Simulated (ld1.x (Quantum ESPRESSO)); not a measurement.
# Ru: generating and testing a PAW potential, part 2 of 2

Aim: build the potential from the settings below, then test how well it stands in for the atom: other configurations, scattering, ghost states and the plane-wave cutoff that it needs.

ld1.x (Quantum ESPRESSO) 7.5; PBE, scalar-relativistic. Step numbers count through all parts.

## Step 3: Transferability test

File Ru.test.in:

```
 &input
   title='Ru', zed=44., rel=1, dft='PBE', iswitch=2,
   config='[Kr] 4d6 4f-2 5s0 5p0'
 /
 &test
   file_pseudo='Ru.UPF', nconf=8,
   configts(1)='4s2 4p6 4d6 5s0 5p0',
   configts(2)='4s2 4p6 4d7 5s1 5p0',
   configts(3)='4s2 4p6 4d7 5s0 5p0',
   configts(4)='4s2 4p6 4d5 5s0 5p0',
   configts(5)='4s1 4p6 4d7 5s1 5p0',
   configts(6)='4s2 4p6 4d7.5 5s0.5 5p0',
   configts(7)='4s2 4p6 4d7 5s0.5 5p0',
   configts(8)='4s2 4p6 4d6 5s1 5p0'
 /
```

Launch:

```
$ ld1.x < Ru.test.in > Ru.test.out
```

Ru.test.out, the pseudopotential blocks, each with the warnings that came before it:

```text
     Warning: n=3, l=1 expected 1 nodes, found 0
     ---------------------- Testing the pseudopotential ----------------------

     Ru
     scalar relativistic calculation

     atomic number is 44.00   valence charge is 16.00
     dft =SLA  PW   PBX  PBC   lsd =0 sic =0 latt =0  beta=0.20 tr2=1.0E-14
     mesh =1233 r(mesh) = 101.06970 xmin = -7.00 dx = 0.01250

     n l     nl             e AE (Ry)        e PS (Ry)    De AE-PS (Ry)
     1 0     4S   1( 2.00)       -7.09306       -7.09306        0.00000
     2 1     4P   1( 6.00)       -4.88131       -4.88131        0.00000
     3 2     4D   1( 6.00)       -1.77401       -1.77401        0.00001
     2 0     5S   1( 0.00)       -1.40128       -1.40128        0.00000
     3 1     5P   1( 0.00)       -0.98924       -0.98924        0.00000

     eps = 4.8E-17  iter =  4

     Etot =   -9059.637961 Ry,   -4529.818980 Ha, -123262.653900 eV
     Etotps =  -429.126060 Ry,    -214.563030 Ha,   -5838.557482 eV

     Ekin =     258.819732 Ry,     129.409866 Ha,    3521.421843 eV
     Encl =    -561.969233 Ry,    -280.984616 Ha,   -7645.980924 eV
     Ehrt =     139.658121 Ry,      69.829061 Ha,    1900.145538 eV
     Ecxc =    -265.634680 Ry,    -132.817340 Ha,   -3614.143938 eV
     (Ecc =      -6.875442 Ry,      -3.437721 Ha,     -93.545158 eV)

     ---------------------- End of pseudopotential test ----------------------

     ---------------------- Testing the pseudopotential ----------------------

     Ru
     [...]
     n l     nl             e AE (Ry)        e PS (Ry)    De AE-PS (Ry)
     1 0     4S   1( 2.00)       -5.61314       -5.61277       -0.00037
     2 1     4P   1( 6.00)       -3.41149       -3.41127       -0.00022
     3 2     4D   1( 7.00)       -0.38235       -0.38245        0.00010
     2 0     5S   1( 1.00)       -0.31159       -0.31156       -0.00002
     3 1     5P   1( 0.00)       -0.06706       -0.06743        0.00037

     eps = 8.2E-15  iter = 20

     Etot =   -9061.510603 Ry,   -4530.755302 Ha, -123288.132501 eV
     Etotps =  -430.998889 Ry,    -215.499444 Ha,   -5864.038614 eV
     dEtot_ae =      -1.872643 Ry
     dEtot_ps =      -1.872829 Ry,   Delta E=       0.000186 Ry

     [...]
     ---------------------- End of pseudopotential test ----------------------

     ---------------------- Testing the pseudopotential ----------------------

     Ru
     [...]
     n l     nl             e AE (Ry)        e PS (Ry)    De AE-PS (Ry)
     1 0     4S   1( 2.00)       -6.15718       -6.15690       -0.00028
     2 1     4P   1( 6.00)       -3.95809       -3.95799       -0.00010
     3 2     4D   1( 7.00)       -0.92189       -0.92210        0.00021
     2 0     5S   1( 0.00)       -0.77142       -0.77133       -0.00009
     3 1     5P   1( 0.00)       -0.44984       -0.45026        0.00041

     eps = 8.4E-15  iter = 14

     Etot =   -9060.974636 Ry,   -4530.487318 Ha, -123280.840289 eV
     Etotps =  -430.462864 Ry,    -215.231432 Ha,   -5856.745622 eV
     dEtot_ae =      -1.336675 Ry
     dEtot_ps =      -1.336804 Ry,   Delta E=       0.000129 Ry

     [...]
     ---------------------- End of pseudopotential test ----------------------

     Warning: n=2, l=1 expected 0 nodes, found 1
     ---------------------- Testing the pseudopotential ----------------------

     Ru
     [...]
     n l     nl             e AE (Ry)        e PS (Ry)    De AE-PS (Ry)
     1 0     4S   1( 2.00)       -8.16389       -8.16524        0.00134
     2 1     4P   1( 6.00)       -5.93311       -5.93399        0.00089
     3 2     4D   1( 5.00)       -2.74533       -2.74558        0.00025
     2 0     5S   1( 0.00)       -2.11289       -2.11336        0.00047
     3 1     5P   1( 0.00)       -1.61922       -1.61922        0.00000

     eps = 1.6E-15  iter = 12

     Etot =   -9057.387242 Ry,   -4528.693621 Ha, -123232.031306 eV
     Etotps =  -426.875140 Ry,    -213.437570 Ha,   -5807.932160 eV
     dEtot_ae =       2.250719 Ry
     dEtot_ps =       2.250920 Ry,   Delta E=      -0.000200 Ry

     [...]
     ---------------------- End of pseudopotential test ----------------------

     Warning: n=1, l=0 expected 0 nodes, found 1
     ---------------------- Testing the pseudopotential ----------------------

     Ru
     [...]
     n l     nl             e AE (Ry)        e PS (Ry)    De AE-PS (Ry)
     1 0     4S   1( 1.00)       -6.58167       -6.58450        0.00283
     2 1     4P   1( 6.00)       -4.35220       -4.35397        0.00177
     3 2     4D   1( 7.00)       -1.21249       -1.21304        0.00055
     2 0     5S   1( 1.00)       -0.87666       -0.87681        0.00014
     3 1     5P   1( 0.00)       -0.51895       -0.51895        0.00000

     eps = 9.4E-15  iter = 21

     Etot =   -9055.433017 Ry,   -4527.716508 Ha, -123205.442725 eV
     Etotps =  -424.918338 Ry,    -212.459169 Ha,   -5781.308509 eV
     dEtot_ae =       4.204944 Ry
     dEtot_ps =       4.207722 Ry,   Delta E=      -0.002778 Ry

     [...]
     ---------------------- End of pseudopotential test ----------------------

     ---------------------- Testing the pseudopotential ----------------------

     Ru
     [...]
     n l     nl             e AE (Ry)        e PS (Ry)    De AE-PS (Ry)
     1 0     4S   1( 2.00)       -5.50515       -5.50482       -0.00033
     2 1     4P   1( 6.00)       -3.30795       -3.30782       -0.00013
     3 2     4D   1( 7.50)       -0.30249       -0.30272        0.00023
     2 0     5S   1( 0.50)       -0.27921       -0.27911       -0.00010
     3 1     5P   1( 0.00)       -0.05202       -0.05240        0.00039

     eps = 2.9E-15  iter = 26

     Etot =   -9061.533934 Ry,   -4530.766967 Ha, -123288.449923 eV
     Etotps =  -431.022271 Ry,    -215.511135 Ha,   -5864.356744 eV
     dEtot_ae =      -1.895973 Ry
     dEtot_ps =      -1.896211 Ry,   Delta E=       0.000238 Ry

     [...]
     ---------------------- End of pseudopotential test ----------------------

     ---------------------- Testing the pseudopotential ----------------------

     Ru
     [...]
     n l     nl             e AE (Ry)        e PS (Ry)    De AE-PS (Ry)
     1 0     4S   1( 2.00)       -5.87273       -5.87240       -0.00033
     2 1     4P   1( 6.00)       -3.67244       -3.67228       -0.00016
     3 2     4D   1( 7.00)       -0.64088       -0.64105        0.00017
     2 0     5S   1( 0.50)       -0.53337       -0.53332       -0.00005
     3 1     5P   1( 0.00)       -0.24815       -0.24860        0.00045

     eps = 5.0E-15  iter = 17

     Etot =   -9061.300168 Ry,   -4530.650084 Ha, -123285.269375 eV
     Etotps =  -430.788420 Ry,    -215.394210 Ha,   -5861.175039 eV
     dEtot_ae =      -1.662207 Ry
     dEtot_ps =      -1.662360 Ry,   Delta E=       0.000153 Ry

     [...]
     ---------------------- End of pseudopotential test ----------------------

     ---------------------- Testing the pseudopotential ----------------------

     Ru
     [...]
     n l     nl             e AE (Ry)        e PS (Ry)    De AE-PS (Ry)
     1 0     4S   1( 2.00)       -6.43449       -6.43411       -0.00037
     2 1     4P   1( 6.00)       -4.22270       -4.22228       -0.00042
     3 2     4D   1( 6.00)       -1.13202       -1.13166       -0.00035
     2 0     5S   1( 1.00)       -0.86537       -0.86560        0.00023
     3 1     5P   1( 0.00)       -0.51463       -0.51475        0.00012

     eps = 8.2E-15  iter = 15

     Etot =   -9060.767382 Ry,   -4530.383691 Ha, -123278.020454 eV
     Etotps =  -430.255791 Ry,    -215.127896 Ha,   -5853.928261 eV
     dEtot_ae =      -1.129421 Ry
     dEtot_ps =      -1.129731 Ry,   Delta E=       0.000311 Ry

     [...]
     ---------------------- End of pseudopotential test ----------------------
```

Excitation and ionisation energies from 4s2 4p6 4d6 5s0 5p0, with the error of the potential. A star marks tests that logged a warning.

```csv
valence configuration,charge,ΔE all-electron (eV),error AE − PS (meV)
4s2 4p6 4d7 5s1 5p0,0,-25.479,+2.5
4s2 4p6 4d7 5s0 5p0,+1,-18.186,+1.8
4s2 4p6 4d5 5s0 5p0 *,+3,30.623,-2.7
4s1 4p6 4d7 5s1 5p0 *,+1,57.211,-38
4s2 4p6 4d7.5 5s0.5 5p0,0,-25.796,+3.2
4s2 4p6 4d7 5s0.5 5p0,+0.5,-22.615,+2.1
4s2 4p6 4d6 5s1 5p0,+1,-15.367,+4.2
```

## Step 4: Does it scatter like the atom?

Taken from the files of the generation run. The phase is arctan(r·u′/u) with u = r·R, unwrapped, with energies in Ry. A pole is an energy at which the radial function vanishes at the test radius. The pseudo phase is shifted by a multiple of π to meet the all-electron one at the reference energy. Levels narrower than the energy grid can be missing from the poles. Left out: s, where the overlap operator is not positive , so their phases aren't trusted. The last column is the largest difference on the grid between −1 and +1 Ry.

```tsv
channel	radius (bohr)	reference (Ry)	poles AE	poles PS	window around the reference with phases within 0.05 rad (Ry)	largest difference near zero (rad)
p	2.74	-0.99	-4.84, 1.62	-4.85, 1.23	below 1.4	0.030
d	2.74	-1.77	-1.54, 3.77	-1.54, 3.76	the whole range	0.003
f	2.74	-0.05	1.70	1.70	below 3.6	0.000
```

Phases (rad) along the scan:

| E (Ry) | p AE | p PS | f AE | f PS |
| --- | --- | --- | --- | --- |
| -9.00 | 1.435 | 1.435 | 1.448 | 1.448 |
| -8.52 | 1.430 | 1.430 | 1.445 | 1.445 |
| -8.04 | 1.425 | 1.425 | 1.441 | 1.441 |
| -7.56 | 1.419 | 1.418 | 1.437 | 1.437 |
| -7.08 | 1.411 | 1.411 | 1.432 | 1.432 |
| -6.60 | 1.403 | 1.402 | 1.427 | 1.427 |
| -6.12 | 1.392 | 1.391 | 1.421 | 1.421 |
| -5.64 | 1.375 | 1.375 | 1.415 | 1.415 |
| -5.16 | 1.332 | 1.331 | 1.408 | 1.408 |
| -4.68 | -1.722 | -1.723 | 1.399 | 1.399 |
| -4.20 | -1.775 | -1.776 | 1.390 | 1.390 |
| -3.72 | -1.804 | -1.806 | 1.378 | 1.378 |
| -3.24 | -1.837 | -1.839 | 1.364 | 1.364 |
| -2.76 | -1.882 | -1.884 | 1.346 | 1.346 |
| -2.28 | -1.950 | -1.953 | 1.323 | 1.323 |
| -1.80 | -2.074 | -2.076 | 1.291 | 1.291 |
| -1.32 | -2.357 | -2.359 | 1.244 | 1.244 |
| -0.84 | -3.167 | -3.168 | 1.165 | 1.165 |
| -0.36 | -4.091 | -4.102 | 1.003 | 1.003 |
| 0.12 | -4.429 | -4.447 | 0.506 | 0.506 |
| 0.60 | -4.572 | -4.597 | -0.791 | -0.790 |
| 1.08 | -4.652 | -4.689 | -1.345 | -1.344 |
| 1.56 | -4.707 | -4.765 | -1.535 | -1.534 |
| 2.04 | -4.750 | -4.855 | -1.650 | -1.650 |
| 2.52 | -4.790 | -5.026 | -1.766 | -1.766 |
| 3.00 | -4.831 | -5.810 | -1.960 | -1.958 |
| 3.48 | -4.880 | -7.359 | -2.609 | -2.579 |
| 3.96 | -4.949 | -7.637 | -4.017 | -3.974 |
| 4.44 | -5.067 | -7.732 | -4.419 | -4.398 |
| 4.92 | -5.332 | -7.783 | -4.554 | -4.538 |

## Step 5: Plane-wave convergence, by spherical Bessel functions

A separate test, outside the generator: the pseudo-atom's Hamiltonian at the reference potential is diagonalised in spherical Bessel functions j_l(qr) that vanish at 20 bohr, with q² up to the cutoff.

No cutoffs are read. The overlap operator is not positive in s (lowest eigenvalue -0.030), so the test is not defined there. The ghost test is not conclusive.

## Step 6: Summary of results

The summary covers parts 1 to 2.

| quantity | value |
| --- | --- |
| cutoffs | not determined |
| bound ghosts | not determined |
| largest test error (AE − PS) | -38 meV, for 4s1 4p6 4d7 5s1 5p0 (one of 3 tests with a warning) |
| largest phase difference near zero energy, channels read | 0.030 rad |
| lowest eigenvalue of the overlap (Bessel basis) | -0.030 (s) |
| density cutoff estimated by the generator | 252 Ry |

In words: The overlap operator is not positive definite in s, so a plane-wave run would break down once the basis is large enough. The worst unpolarised test, 4s1 4p6 4d7 5s1 5p0, is off by 38 meV on 57.2 eV; by total energies transferability rates as fair. That test lies far up in energy; among those under 40 eV, nearer to bonding, the largest error is 4.2 meV. No cutoffs are read. Ghosts could not be judged. Near zero energy the phases of the channels with partial waves that could be evaluated agree within 0.030 rad. All of this concerns the isolated atom, not yet a solid.

Time and hardware: the calculation behind this took 2.5 s of wall time on one thread of Arm Neoverse V1. The machine was shared, so the time is rough.
